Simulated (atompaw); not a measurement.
**A PAW (atompaw) potential for erbium, from input to tests**

Do these settings give a usable potential? It is generated, then checked for scattering, ghosts and hardness.

Program: atompaw 4.2.0.5. Reference atom: PBEsol, scalar-relativistic, spherical and spin-unpolarised. All values are calculated.

## (1) Starting point

The settings as typed:

```
element                 : erbium (Er, Z = 68)
type                    : PAW
frozen core             : [Kr] 4d10
valence charge          : 22
reference configuration : 4f12 5s2 5p6 5d0 6s2 6p0
partial waves           : 5s (bound): rc 2.05 bohr; 6s (bound): rc 3.00 bohr; 5p (bound): rc 1.80 bohr; 6p (bound, empty): rc 2.60 bohr; 5d (bound, empty): rc 3.00 bohr; 5d channel at 1.45 Ry: rc 3.00 bohr; 4f (bound): rc 1.15 bohr; 4f channel at 0.65 Ry: rc 1.15 bohr
local potential         : bessel scheme, radius 2.40 bohr
core correction         : smooth core density matched at 2.95 bohr
augmentation charge     : sinc compensation charge, radius 2.20 bohr; PAW radius 3.00 bohr; waves and projectors: custom rrkj vanderbiltortho
```

## (2) Generating the potential

Input file Er.input:

```
Er 68
GGA-PBESOL scalarrelativistic loggrid 2001 logderivrange -6 5 276
6 6 5 4 0 0
6 1 0
5 2 0
4 3 12
0 0 0
c
c
c
c
v
v
c
c
c
v
v
c
c
v
v
3
3.00 2.20 2.40 2.95
n
n
y
1.45
n
y
0.65
n
custom rrkj vanderbiltortho sinc
bessel
2.05
3.00
1.80
2.60
3.00
3.00
1.15
1.15
PWSCFOUT
UPFDX 0.0125d0 UPFXMIN -7.d0 UPFZMESH 68.d0
END
```

Started as:

```console
$ atompaw < Er.input > Er.log
```

What the program wrote to the file Er (summary file):

```text
 Completed calculations for Er (AE)

 Exchange-correlation type: GGA, Perdew-Burke-Ernzerhof modified (PBEsol)

 Radial integration grid is logarithmic 
 r0 =   9.9947729E-05 h =   6.7964456E-03   n =      2001 rmax =   8.0000000E+01

 Scalar relativistic calculation

 AEatom converged in 213 iterations
   nz     =  68.00
   delta  =       1.356890923699E-13

 All Electron Orbital energies:         
  n  l      occupancy      energy
  1  0      2.0000000E+00 -4.2154675E+03
  2  0      2.0000000E+00 -7.0820177E+02
  3  0      2.0000000E+00 -1.5866366E+02
  4  0      2.0000000E+00 -3.1276181E+01
  5  0      2.0000000E+00 -3.8151432E+00
  6  0      2.0000000E+00 -2.8295670E-01
  2  1      6.0000000E+00 -6.2641331E+02
  3  1      6.0000000E+00 -1.3378963E+02
  4  1      6.0000000E+00 -2.3095738E+01
  5  1      6.0000000E+00 -1.9417301E+00
  6  1      0.0000000E+00 -8.1853016E-02
  3  2      1.0000000E+01 -1.0265457E+02
  4  2      1.0000000E+01 -1.2143990E+01
  5  2      0.0000000E+00 -6.8463471E-02
  4  3      1.2000000E+01 -2.3406321E-01

 Total energy
   Total                    :   -26164.36047970181244

 ---
 Completed calculations for Er (SC)

 Exchange-correlation type: GGA, Perdew-Burke-Ernzerhof modified (PBEsol)

 Radial integration grid is logarithmic 
 r0 =   9.9947729E-05 h =   6.7964456E-03   n =      2001 rmax =   8.0000000E+01

 Scalar relativistic calculation

 SCatom converged in   6 iterations
   nz     =  68.00
   delta  =       8.213517021151E-15

 Valence Electron Orbital energies:         
  n  l      occupancy      energy
   5  0      2.0000000E+00 -3.8151432E+00
   6  0      2.0000000E+00 -2.8295670E-01
   5  1      6.0000000E+00 -1.9417301E+00
   6  1      0.0000000E+00 -8.1853019E-02
   5  2      0.0000000E+00 -6.8463471E-02
   4  3      1.2000000E+01 -2.3406321E-01

 Total energy
   Total                    :   -26164.36047970213258
   Valence                  :     -877.70089891679493

 PAW parameters: 
       lmax =            3
         rc =    3.0020980371954722     
        irc =         1518
   rc_shape =    2.2110321198980776     
    rc_vloc =    2.4152843993151061     
    rc_core =    2.9615655875814859     
   Vloc: truncated form - Vps(r)=A.sin(qr)/r for r<rc
   Projector type: RRKJ pseudization + Vanderbilt ortho.
   Sinc^2 compensation charge shape zeroed at   2.2110E+00

 Number of basis functions     8
 No.   n  nodes  l      Energy         Cp coeff         Occ
  1    5    4    0   -0.3815143E+01 -0.3643767E+00  0.2000000E+01
  2    6    5    0   -0.2829567E+00  0.6281331E+01  0.2000000E+01
  3    5    3    1   -0.1941730E+01 -0.1297398E+01  0.6000000E+01
  4    6    4    1   -0.8185302E-01 -0.7732208E+01  0.0000000E+00
  5    5    2    2   -0.6846347E-01 -0.6855409E+01  0.0000000E+00
  6  999    3    2    0.1450000E+01 -0.1974534E+00  0.0000000E+00
  7    4    0    3   -0.2340632E+00 -0.1653096E+01  0.1200000E+02
  8  999    1    3    0.6500000E+00 -0.1345473E+02  0.0000000E+00

 Eigenvalues of overlap operator (in the basis of projectors):
    1        3.68975629E-02
    2        7.96483617E-02
    3        2.89008700E-01
    4        3.05684533E+00
    5        1.22046422E+01
    6        2.23150291E+01
    7        4.30359557E+01
    8        1.71461603E+02

 Orbital leakage outside PAW augmentation regions
   orb  is_core?  %out_of_sphere
   1 0    T           0.00
   2 0    T          -0.00
   3 0    T          -0.00
   4 0    T           0.00
   5 0    F           0.17
   6 0    F          74.63
   2 1    T           0.00
   3 1    T          -0.00
   4 1    T           0.00
   5 1    F           1.49
   6 1    F          93.76
   3 2    T           0.00
   4 2    T           0.00
   5 2    F          53.51
   4 3    F           0.76

 Summary of PAW energies
   Total valence energy     :   -877.69772105161974
   Smooth energy            :    155.53880210802478
   One center               :  -1033.23652315964455
   Smooth kinetic           :    135.08768732575578
   Vloc energy              :     38.52119238569635
   Smooth exch-corr         :    -23.93528925770718
   One-center xc            :   -522.91882122493200
```

It took 2.1 min on 1 thread of Intel Xeon 6975P-C, shared host.

Partial waves on a coarse radial grid (AE all-electron, PS pseudo):

```csv
r (bohr),6s AE,6s PS,5d AE,5d PS
0.115,-0.0428,0.0088,0.1250,0.0003
0.231,-0.0385,0.0181,0.0115,0.0025
0.346,0.1294,0.0280,-0.1527,0.0083
0.462,0.1281,0.0392,-0.1948,0.0192
0.577,0.0137,0.0518,-0.1381,0.0361
0.692,-0.1132,0.0660,-0.0378,0.0594
0.808,-0.2037,0.0823,0.0722,0.0895
0.923,-0.2448,0.1006,0.1731,0.1254
1.038,-0.2431,0.1209,0.2594,0.1661
1.154,-0.2087,0.1435,0.3305,0.2108
1.269,-0.1533,0.1679,0.3861,0.2568
1.385,-0.0847,0.1944,0.4293,0.3031
1.500,-0.0112,0.2222,0.4612,0.3472
1.615,0.0630,0.2513,0.4843,0.3877
1.731,0.1353,0.2815,0.5003,0.4236
1.846,0.2022,0.3119,0.5105,0.4532
1.962,0.2638,0.3427,0.5161,0.4765
2.077,0.3185,0.3727,0.5182,0.4929
2.192,0.3664,0.4018,0.5176,0.5032
2.308,0.4083,0.4298,0.5149,0.5079
2.423,0.4437,0.4557,0.5107,0.5081
2.538,0.4734,0.4793,0.5053,0.5048
2.654,0.4980,0.5004,0.4991,0.4993
2.769,0.5177,0.5183,0.4923,0.4925
2.885,0.5331,0.5332,0.4851,0.4851
3.000,0.5445,0.5445,0.4776,0.4776
```

## (3) Scattering by logarithmic derivatives

Taken from the files of the generation run. The phase is arctan(r·u′/u) with u = r·R, unwrapped, with energies in Ry. A pole is an energy at which the radial function vanishes at the test radius. The pseudo phase is shifted by a multiple of π to meet the all-electron one at the reference energy. Levels narrower than the energy grid can be missing from the poles. The last column is the largest difference on the grid between −1 and +1 Ry.

```tsv
channel	radius (bohr)	reference (Ry)	poles AE	poles PS	window around the reference with phases within 0.05 rad (Ry)	largest difference near zero (rad)
s	3.00	-0.28	-3.79, 1.96	-3.79, 1.74	below 2.4	0.017
p	3.00	-0.08	-1.84, 3.26	-1.84, 3.49	below 4.8	0.016
d	3.00	-0.07	0.65	0.65	below 2.6	0.001
f	3.00	-0.23	-0.20, 3.37	-0.20, 3.43	below 4.8	0.001
```

Phases (rad) along the scan:

```csv
E (Ry),s AE,s PS,f AE,f PS
-6.00,1.423,1.422,1.442,1.442
-5.52,1.415,1.414,1.437,1.437
-5.04,1.405,1.404,1.432,1.432
-4.56,1.391,1.390,1.426,1.426
-4.08,1.358,1.356,1.419,1.419
-3.60,-1.731,-1.732,1.411,1.411
-3.12,-1.772,-1.774,1.401,1.401
-2.64,-1.800,-1.802,1.390,1.390
-2.16,-1.836,-1.838,1.375,1.375
-1.68,-1.888,-1.891,1.357,1.357
-1.20,-1.978,-1.981,1.332,1.332
-0.72,-2.176,-2.178,1.292,1.292
-0.24,-2.811,-2.811,-0.838,-0.836
0.24,-4.008,-4.019,-1.922,-1.922
0.72,-4.440,-4.455,-2.072,-2.072
1.20,-4.596,-4.614,-2.458,-2.458
1.68,-4.678,-4.703,-3.624,-3.618
2.16,-4.734,-4.771,-4.343,-4.337
2.64,-4.781,-4.841,-4.565,-4.560
3.12,-4.828,-4.939,-4.672,-4.665
3.60,-4.885,-5.154,-4.745,-4.735
4.08,-4.972,-6.059,-4.811,-4.794
4.56,-5.145,-7.321,-4.892,-4.859
```

## (4) Cutoff and ghost test in a Bessel basis

A separate test, outside the generator: the pseudo-atom's Hamiltonian at the reference potential is diagonalised in spherical Bessel functions j_l(qr) that vanish at 20 bohr, with q² up to the cutoff.

All-electron valence levels (Ry): 5s -3.8151, 6s -0.2830, 5p -1.9417, 6p -0.0819, 5d -0.0685, 4f -0.2341. The lowest levels of each channel (Ry) by cutoff; the last column sums, over occupied levels, occupation times the distance from the level at 400 Ry. A positive value at high cutoff is not a bound level.

```csv
cutoff (Ry),s #1,s #2,p #1,p #2,d #1,f #1,Σ f·Δε (mRy)
8,-3.7594,-0.2829,-1.8544,-0.0564,-0.0663,0.0980,4619.0
21,-3.8149,-0.2830,-1.9385,-0.0815,-0.0684,0.0980,4003.3
45,-3.8151,-0.2830,-1.9417,-0.0818,-0.0685,0.0979,3983.9
90,-3.8152,-0.2830,-1.9417,-0.0818,-0.0685,-0.2199,168.9
160,-3.8152,-0.2830,-1.9417,-0.0818,-0.0685,-0.2337,3.9
230,-3.8152,-0.2830,-1.9417,-0.0818,-0.0685,-0.2339,0.9
300,-3.8152,-0.2830,-1.9417,-0.0818,-0.0685,-0.2340,0.2
400,-3.8152,-0.2830,-1.9417,-0.0818,-0.0685,-0.2340,0.0
```

The sum stays within 10 mRy from 160 Ry and within 1 mRy from 230 Ry. The sum leaves out empty levels, which can need more. Ghost test: no level below the all-electron spectrum of its channel (s, p, d, f tested).

## (5) Outcome

```
                                                quantity                                              value
               cutoffs for 10 and 1 mRy, occupied levels                                  160 Ry and 230 Ry
                                            bound ghosts                                         none found
largest phase difference near zero energy, channels read                                          0.017 rad
         lowest eigenvalue of the overlap (Bessel basis)                                          0.030 (p)
        share of valence orbitals outside the PAW sphere  5s 0 %, 6s 75 %, 5p 1 %, 6p 94 %, 5d 54 %, 4f 1 %
                                                UPF file                                            written
```

What this shows: The potential is very hard: the looser tolerance needs 160 Ry. The slowest occupied level is 4f: taken alone it needs 160 Ry to come within 1 mRy, against 25 Ry for 5p. The Bessel-basis test finds no level below the valence levels. Near zero energy the phases of the channels with partial waves agree within 0.017 rad.
